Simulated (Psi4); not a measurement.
**Two attempts at C16H21B (SMILES C=C(C)[C@]12C[C@](B3/C=C\C=C/[C@H](C)/C=C\3)(C1)C2)**

Wanted: the energy in a field of C16H21B, MN15-L/6-31G (dipole perturbation λ (added as +λ·μ, a field of −λ) (0, 0.01, 0) a.u.).

The calculation is run with Psi4 1.11.

### Step 1. The molecule

C16H21B: 38 atoms, total charge 0, spin state singlet. As SMILES, `C=C(C)[C@]12C[C@](B3/C=C\C=C/[C@H](C)/C=C\3)(C1)C2`. The coordinates come from a GFN2-xTB relaxation. This is one conformer, not always the lowest.

Some bond lengths: C1–C2 1.325 Å, C2–C3 1.499 Å, C2–C4 1.482 Å, C4–C5 1.536 Å, C5–C6 1.559 Å, C6–B7 1.573 Å, B7–C8 1.543 Å, C8–C9 1.352 Å, C9–C10 1.440 Å, C10–C11 1.337 Å, C11–C12 1.495 Å, C12–C13 1.524 Å, C12–C14 1.500 Å, B7–C15 1.544 Å, C14–C15 1.337 Å, C4–C16 1.541 Å. Some angles: C1–C2–C3 123.2°, C1–C2–C4 121.7°, C3–C2–C4 115.2°, C2–C4–C5 127.8°, C2–C4–C16 127.1°, C2–C4–C17 127.0°, C5–C4–C16 87.1°, C5–C4–C17 87.2°, C16–C4–C17 87.0°, C4–C5–C6 75.2°.

### Step 2. Try one

calc.in reads:

```
memory 3300 mb

molecule {
  0 1
  C     -4.711680     1.110210     1.119660
  C     -4.180470     0.389820     0.143100
  C     -4.995290    -0.249510    -0.940570
  C     -2.719050     0.162210     0.050360
  C     -1.630680     0.626130     1.029550
  C     -0.860240    -0.137100    -0.089750
  B      0.698870    -0.344350    -0.130220
  C      1.245310    -1.484830     0.753850
  C      2.401020    -2.184720     0.694590
  C      3.594160    -1.921060    -0.066810
  C      4.170890    -0.733200    -0.278750
  C      3.630040     0.569390     0.217500
  C      4.729670     1.578290     0.526610
  C      2.759740     0.988800    -0.930020
  C      1.497920     0.574320    -1.079440
  C     -1.991250    -1.195880     0.006480
  C     -1.779530     0.610900    -1.087770
  H     -4.102390     1.557220     1.886520
  H     -5.773080     1.280820     1.189730
  H     -4.672850     0.115380    -1.915180
  H     -4.853520    -1.329820    -0.925940
  H     -6.052490    -0.031260    -0.814410
  H     -1.445360     1.696720     1.093350
  H     -1.628950     0.170760     2.018030
  H      0.515210    -1.912810     1.437540
  H      2.463750    -3.109960     1.264280
  H      4.112270    -2.807350    -0.416610
  H      5.087440    -0.679860    -0.851590
  H      3.010890     0.393770     1.101200
  H      5.346850     1.757990    -0.351910
  H      5.368280     1.208960     1.326180
  H      4.294420     2.524070     0.841760
  H      3.238190     1.626750    -1.664690
  H      0.965410     0.965110    -1.941130
  H     -2.036670    -1.797320     0.912650
  H     -2.145300    -1.814100    -0.876340
  H     -1.627850     1.683810    -1.192120
  H     -1.923730     0.141670    -2.059690
  symmetry c1
  no_reorient
  no_com
}

set {
  basis          6-31G
  scf_type       direct
  perturb_h      true
  perturb_with   dipole
  perturb_dipole [0.0, 0.01, 0.0]
  maxiter        4
}

energy('mn15-l')
print_variables()
```

Command:

```console
$ psi4 calc.in calc.out -n 1
```

calc.out:

```text
Psi4 1.11 release

   => Loading Basis Set <=

    Name: 6-31G
    Role: ORBITAL
    Keyword: BASIS

         ---------------------------------------------------------
                                   SCF
                              RKS Reference
                        1 Threads,   3147 MiB Core
         ---------------------------------------------------------

  ==> Geometry <==

    Molecular point group: c1
    Full point group: C1

    Geometry (in Angstrom), charge = 0, multiplicity = 1:

[... 86 lines left out ...]
    Weights Tolerance      =       1.00E-15
[... 57 lines left out ...]
                           Total Energy        Delta E     RMS |[F,P]|
[... 1 line left out ...]
   @DF-RKS iter SAD:  -645.56445855670347   -6.45564e+02   0.00000e+00
   @DF-RKS iter   1:  -645.56154686278694    2.91169e-03   5.57922e-03 ADIIS/DIIS
   @DF-RKS iter   2:  -645.41326983521958    1.48277e-01   6.11382e-03 ADIIS/DIIS
   @DF-RKS iter   3:  -646.24428737411199   -8.31018e-01   1.16096e-03 ADIIS/DIIS
   @DF-RKS iter   4:  -646.27273776514767   -2.84504e-02   4.48961e-04 ADIIS/DIIS
[... 1 line left out ...]
PsiException: Could not converge SCF iterations in 4 iterations.

PsiException: Could not converge SCF DF preiterations in 4 iterations.

psi4.driver.p4util.exceptions.SCFConvergenceError: Could not converge SCF DF preiterations in 4 iterations.

Printing out the relevant lines from the Psithon --> Python processed input file:
    core.set_global_option("SCF_TYPE", "direct")
    core.set_global_option("PERTURB_H", "true")
    core.set_global_option("PERTURB_WITH", "dipole")
    core.set_global_option("PERTURB_DIPOLE", [0.0, 0.01, 0.0])
    core.set_global_option("MAXITER", 4)
--> energy('mn15-l')
    print_variables()

!-----------------------------------------------------------!
!                                                           !
!  Could not converge SCF DF preiterations in 4 iterations. !
!                                                           !
!-----------------------------------------------------------!

    Psi4 run time: 0:00:37.76
```

Wall time 39 s (1 thread of Intel Xeon 6975P-C (Granite Rapids), shared host); peak memory 2.6 GiB.

### Step 3. Reading the log

The run stopped without converging.

The telling line is `Could not converge SCF DF preiterations in 4 iterations.`. The fault: the iteration cap is too low for convergence. To mend it: iteration cap at its default in place of 4.

### Step 4. The mended input

calc.dat reads:

```
memory 3300 mb

molecule geom {
  0 1
  C     -4.711680     1.110210     1.119660
  C     -4.180470     0.389820     0.143100
  C     -4.995290    -0.249510    -0.940570
  C     -2.719050     0.162210     0.050360
  C     -1.630680     0.626130     1.029550
  C     -0.860240    -0.137100    -0.089750
  B      0.698870    -0.344350    -0.130220
  C      1.245310    -1.484830     0.753850
  C      2.401020    -2.184720     0.694590
  C      3.594160    -1.921060    -0.066810
  C      4.170890    -0.733200    -0.278750
  C      3.630040     0.569390     0.217500
  C      4.729670     1.578290     0.526610
  C      2.759740     0.988800    -0.930020
  C      1.497920     0.574320    -1.079440
  C     -1.991250    -1.195880     0.006480
  C     -1.779530     0.610900    -1.087770
  H     -4.102390     1.557220     1.886520
  H     -5.773080     1.280820     1.189730
  H     -4.672850     0.115380    -1.915180
  H     -4.853520    -1.329820    -0.925940
  H     -6.052490    -0.031260    -0.814410
  H     -1.445360     1.696720     1.093350
  H     -1.628950     0.170760     2.018030
  H      0.515210    -1.912810     1.437540
  H      2.463750    -3.109960     1.264280
  H      4.112270    -2.807350    -0.416610
  H      5.087440    -0.679860    -0.851590
  H      3.010890     0.393770     1.101200
  H      5.346850     1.757990    -0.351910
  H      5.368280     1.208960     1.326180
  H      4.294420     2.524070     0.841760
  H      3.238190     1.626750    -1.664690
  H      0.965410     0.965110    -1.941130
  H     -2.036670    -1.797320     0.912650
  H     -2.145300    -1.814100    -0.876340
  H     -1.627850     1.683810    -1.192120
  H     -1.923730     0.141670    -2.059690
  symmetry c1
  no_reorient
  no_com
}

set basis 6-31G
set scf_type direct
set perturb_h true
set perturb_with dipole
set perturb_dipole [0.0, 0.01, 0.0]

energy('mn15-l')
print_variables()
```

Command:

```console
$ psi4 calc.dat calc.out -n 1
```

calc.out:

```text
[...]
  Running in c1 symmetry.
[...]
  Nuclear repulsion = 1113.148981460935602
[...]
  Multiplicity = 1
[...]
  Nalpha       = 61
  Nbeta        = 61
[...]
    Number of basis functions: 195
[...]
   @DF-RKS iter   1:  -645.56154686278694    2.91169e-03   5.57922e-03 ADIIS/DIIS
[...]
   @RKS iter  12:  -646.27770871518806   -1.11525e-08   3.14072e-07 DIIS
[...]
    Orbital Energies [Eh]
    ---------------------
    Doubly Occupied:
       1A    -10.159107     2A    -10.157013     3A    -10.156190
       4A    -10.153793     5A    -10.145917     6A    -10.143489
       7A    -10.138992     8A    -10.138952     9A    -10.135289
      10A    -10.130170    11A    -10.126539    12A    -10.124042
      13A    -10.123334    14A    -10.122192    15A    -10.111427
      16A    -10.100741    17A     -6.680628    18A     -0.935536
      19A     -0.851415    20A     -0.800268    21A     -0.787413
      22A     -0.750568    23A     -0.718528    24A     -0.685639
      25A     -0.660844    26A     -0.654765    27A     -0.641012
      28A     -0.630603    29A     -0.592447    30A     -0.550726
      31A     -0.524958    32A     -0.516464    33A     -0.502460
      34A     -0.465659    35A     -0.454490    36A     -0.440127
[...]
  @RKS Final Energy:  -646.27770871518806
   => Energetics <=
    Nuclear Repulsion Energy =           1113.1489814609356017
    One-Electron Energy =               -3077.8783770015447772
    Two-Electron Energy =                1416.4336553067005298
    DFT Exchange-Correlation Energy =     -97.9819684812793525
    Empirical Dispersion Energy =           0.0000000000000000
    VV10 Nonlocal Energy =                  0.0000000000000000
    Total Energy =                       -646.2777087151880551
[...]
 Multipole Moments:
 ------------------------------------------------------------------------------------
     Multipole            Electronic (a.u.)      Nuclear  (a.u.)        Total (a.u.)
 ------------------------------------------------------------------------------------
 L = 1.  Multiply by 2.5417464519 to convert [e a0] to [Debye]
 Dipole X            :        -15.3245650           16.2482999            0.9237349
 Dipole Y            :         13.0859843          -14.8505639           -1.7645797
 Dipole Z            :          0.2469304           -0.3362390           -0.0893086
 Magnitude           :                                                    1.9937411
[...]
```

Run time: 1.8 min. Hardware: 1 thread of Intel Xeon 6975P-C (Granite Rapids), shared host; peak memory 2.6 GiB.

### Step 5. What came out

At MN15-L/6-31G (dipole perturbation λ (added as +λ·μ, a field of −λ) (0, 0.01, 0) a.u.):

| quantity | value |
| --- | --- |
| total energy | -646.27771 Eh |
| dipole moment | 5.07 D |
| HOMO–LUMO gap | 3.91 eV |
